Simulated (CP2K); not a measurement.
# SnNH3F2 (SMILES [NH2][SnH]([F])[F]) at PM3

What is the vertical electron affinity of SnNH3F2 at PM3? 

The calculation is run with CP2K 2026.2.

## (1) The molecule

SnNH3F2: 7 atoms, total charge 0, spin state singlet. As SMILES, `[NH2][SnH]([F])[F]`. Geometry: relaxed at PBE0-D4/def2-TZVP. This is one conformer, not always the lowest.

Bond lengths: N1–Sn2 1.988 Å, Sn2–F3 1.906 Å, Sn2–F4 1.907 Å, N1–H5 1.011 Å, N1–H6 1.011 Å, Sn2–H7 1.695 Å. Angles: N1–Sn2–F3 104.1°, N1–Sn2–F4 104.0°, F3–Sn2–F4 106.9°, N1–Sn2–H7 126.8°, F3–Sn2–H7 106.8°, F4–Sn2–H7 106.9°, Sn2–N1–H5 115.0°, Sn2–N1–H6 115.0°, H5–N1–H6 109.3°.

## (2) A single-point energy at PM3

Input file job.inp:

```
&global
  project job
  run_type ENERGY
  print_level MEDIUM
&end global

&force_eval
  method Quickstep
  &dft
    charge 0
    multiplicity 1
    &qs
      method PM3
      eps_default 1.0E-10
      &se
        &coulomb
          cutoff [angstrom] 50
          rc_range [angstrom] 0
        &end coulomb
        &exchange
          cutoff [angstrom] 50
          rc_range [angstrom] 0
        &end exchange
      &end se
    &end qs
    &poisson
      periodic NONE
      poisson_solver ANALYTIC
    &end poisson
    &scf
      scf_guess ATOMIC
      eps_scf 1.0E-06
      max_scf 100
      added_mos 8
      &diagonalization
        algorithm STANDARD
      &end diagonalization
      &mixing
        method DIRECT_P_MIXING
        alpha 0.4
      &end mixing
    &end scf
    &print
      &moments
        periodic F
        reference COM
        max_moment 1
      &end moments
      &mo ON
        energies T
        occupation_numbers T
        ndigits 6
        &each
          qs_scf 0
        &end each
        add_last NUMERIC
      &end mo
      &hirshfeld OFF
      &end hirshfeld
    &end print
  &end dft
  &subsys
    &cell
      abc [angstrom] 15.3 15.8 14.7
      periodic NONE
    &end cell
    &coord
      N     -0.867100     0.938700     0.041400
      Sn     0.471600    -0.530400    -0.019800
      F      0.874500    -0.869100     1.812600
      F     -0.517600    -2.031300    -0.655200
      H     -0.544100     1.794100     0.472900
      H     -1.303800     1.155100    -0.844400
      H      1.948000    -0.525100    -0.853200
    &end coord
    &topology
      &center_coordinates
      &end center_coordinates
    &end topology
  &end subsys
&end force_eval
```

Started as:

```console
$ OMP_NUM_THREADS=1 cp2k.psmp job.inp > job.out
```

The log of the run:

```text
CP2K| version string:                                       CP2K version 2026.2
[...]
 GLOBAL| Method name                                                        CP2K
[...]
 GLOBAL| Run type                                                         ENERGY
[...]
 *** WARNING in qs_environment.F:2210 :: More added MOs requested than     ***
 *** available. The full set of unoccupied MOs will be used. Use           ***
 *** 'ADDED_MOS -1' to always use all available MOs and to get rid of this ***
[...]
                             - Atoms:                                          7
[...]
                             - Spherical basis functions:                     19
[...]
 Number of electrons:                                                         26
[...]
     1 P_Mix/Diag. 0.40E+00    0.0     0.78910235       -39.5001598843 -3.95E+01
[...]
    18 DIIS/Diag.  0.23E-06    0.0     0.00000048       -43.0448494727 -8.52E-12
  *** SCF run converged in    18 steps ***
  Core-core repulsion energy [eV]:                           1371.47918178393684
  Core Hamiltonian energy [eV]:                             -2012.76049865333152
  Two-electron integral energy [eV]:                        -1060.05721036162163
  Electronic energy [eV]:                                   -2542.78910383414222
  Total energy [eV]:                                        -1171.30992205020539
  Atomic reference energy [eV]:                              1167.20325183741829
  Heat of formation [kcal/mol]:                               -94.70207237504015
[...]
 SE_DIPOLE| Moment [Debye]         -1.07889159      -3.17374374       2.12358997
 SE_DIPOLE| Derivative [a.u.]       0.00000000       0.00000000       0.00000000
 ENERGY| Total FORCE_EVAL ( QS ) energy [hartree]            -43.044849472732373
[...]
```

It took 0.24 s on 1 thread of Arm Neoverse V2, shared host.

## (3) The doublet anion at the same level

Input file molecule.inp:

```
&GLOBAL
    PROJECT_NAME molecule
    RUN_TYPE ENERGY
    PRINT_LEVEL MEDIUM
&END GLOBAL

&FORCE_EVAL
    METHOD QS
    &DFT
        CHARGE -1
        MULTIPLICITY 2
        UKS T
        # Quickstep
        &QS
            METHOD PM3
            EPS_DEFAULT 1.0E-10
            &SE
                &COULOMB
                    CUTOFF [angstrom] 50
                    RC_RANGE [angstrom] 0
                &END COULOMB
                &EXCHANGE
                    CUTOFF [angstrom] 50
                    RC_RANGE [angstrom] 0
                &END EXCHANGE
            &END SE
        &END QS
        # isolated system
        &POISSON
            PERIODIC NONE
            POISSON_SOLVER ANALYTIC
        &END POISSON
        &SCF
            SCF_GUESS ATOMIC
            EPS_SCF 1.0E-06
            MAX_SCF 30
            &OT
                MINIMIZER DIIS
                PRECONDITIONER FULL_ALL
            &END OT
            &OUTER_SCF
                EPS_SCF 1.0E-06
                MAX_SCF 10
            &END OUTER_SCF
        &END SCF
        # extra output
        &PRINT
            &MOMENTS
                PERIODIC F
                REFERENCE COM
                MAX_MOMENT 1
            &END MOMENTS
            &MO_CUBES
                NLUMO 1
                NHOMO -1
                WRITE_CUBE F
            &END MO_CUBES
            &HIRSHFELD OFF
            &END HIRSHFELD
        &END PRINT
    &END DFT
    # structure
    &SUBSYS
        # box in angstrom
        &CELL
            ABC 15.3 15.8 14.7
            PERIODIC NONE
        &END CELL
        &COORD
            N     -0.867100     0.938700     0.041400
            Sn     0.471600    -0.530400    -0.019800
            F      0.874500    -0.869100     1.812600
            F     -0.517600    -2.031300    -0.655200
            H     -0.544100     1.794100     0.472900
            H     -1.303800     1.155100    -0.844400
            H      1.948000    -0.525100    -0.853200
        &END COORD
        &TOPOLOGY
            &CENTER_COORDINATES
            &END CENTER_COORDINATES
        &END TOPOLOGY
    &END SUBSYS
&END FORCE_EVAL
```

Started as:

```console
$ OMP_NUM_THREADS=1 cp2k.psmp -i molecule.inp > molecule.out 2>&1
```

The log of the run:

```text
CP2K| version string:                                       CP2K version 2026.2
[...]
 GLOBAL| Method name                                                        CP2K
[...]
 GLOBAL| Run type                                                         ENERGY
[...]
                             - Atoms:                                          7
[...]
                             - Spherical basis functions:                     19
[...]
 Number of electrons:                                                         14
[...]
     1 OT DIIS     0.15E+00    0.0     0.17163861       -40.2004763846 -4.02E+01
[...]
    14 OT DIIS     0.15E+00    0.0     0.00000090       -43.1086955561 -1.29E-10
  *** SCF run converged in    14 steps ***
  Core-core repulsion energy [eV]:                           1371.47918178393684
  Core Hamiltonian energy [eV]:                             -2054.59080519647750
  Two-electron integral energy [eV]:                         -979.87127783858386
  Electronic energy [eV]:                                   -2544.52644411576921
  Total energy [eV]:                                        -1173.04726233183260
  Atomic reference energy [eV]:                              1167.20325183741829
  Heat of formation [kcal/mol]:                              -134.76609421405007
[...]
 SE_DIPOLE| Moment [Debye]         -0.29944209      -1.03306808       0.67235221
 SE_DIPOLE| Derivative [a.u.]       0.00000000       0.00000000       0.00000000
 *** WARNING in qs_scf_post_se.F:140 :: Printing of MO cube files not ***
 *** implemented for Semi-Empirical method.                           ***
 ENERGY| Total FORCE_EVAL ( QS ) energy [hartree]            -43.108695556076952
[...]
```

It took 0.71 s on 1 thread of Arm Neoverse V2, shared host.

## (4) Summary of results

At PM3:

```
                                         quantity            value
                    singlet SnNH3F2: total energy     -43.04485 Eh
                   singlet SnNH3F2: dipole moment           3.97 D
                     singlet SnNH3F2: HOMO energy        -10.54 eV
                     singlet SnNH3F2: LUMO energy         -1.49 eV
                   singlet SnNH3F2: HOMO–LUMO gap          9.04 eV
               singlet SnNH3F2: heat of formation   -94.7 kcal/mol
                      doublet anion: total energy     -43.10870 Eh
                 doublet anion: heat of formation  -134.8 kcal/mol
vertical electron affinity (to the doublet anion)         1.737 eV
```

At fixed nuclei the extra electron is bound by 1.74 eV (40 kcal/mol). A minimal valence basis can't be trusted even for the sign of an electron affinity.
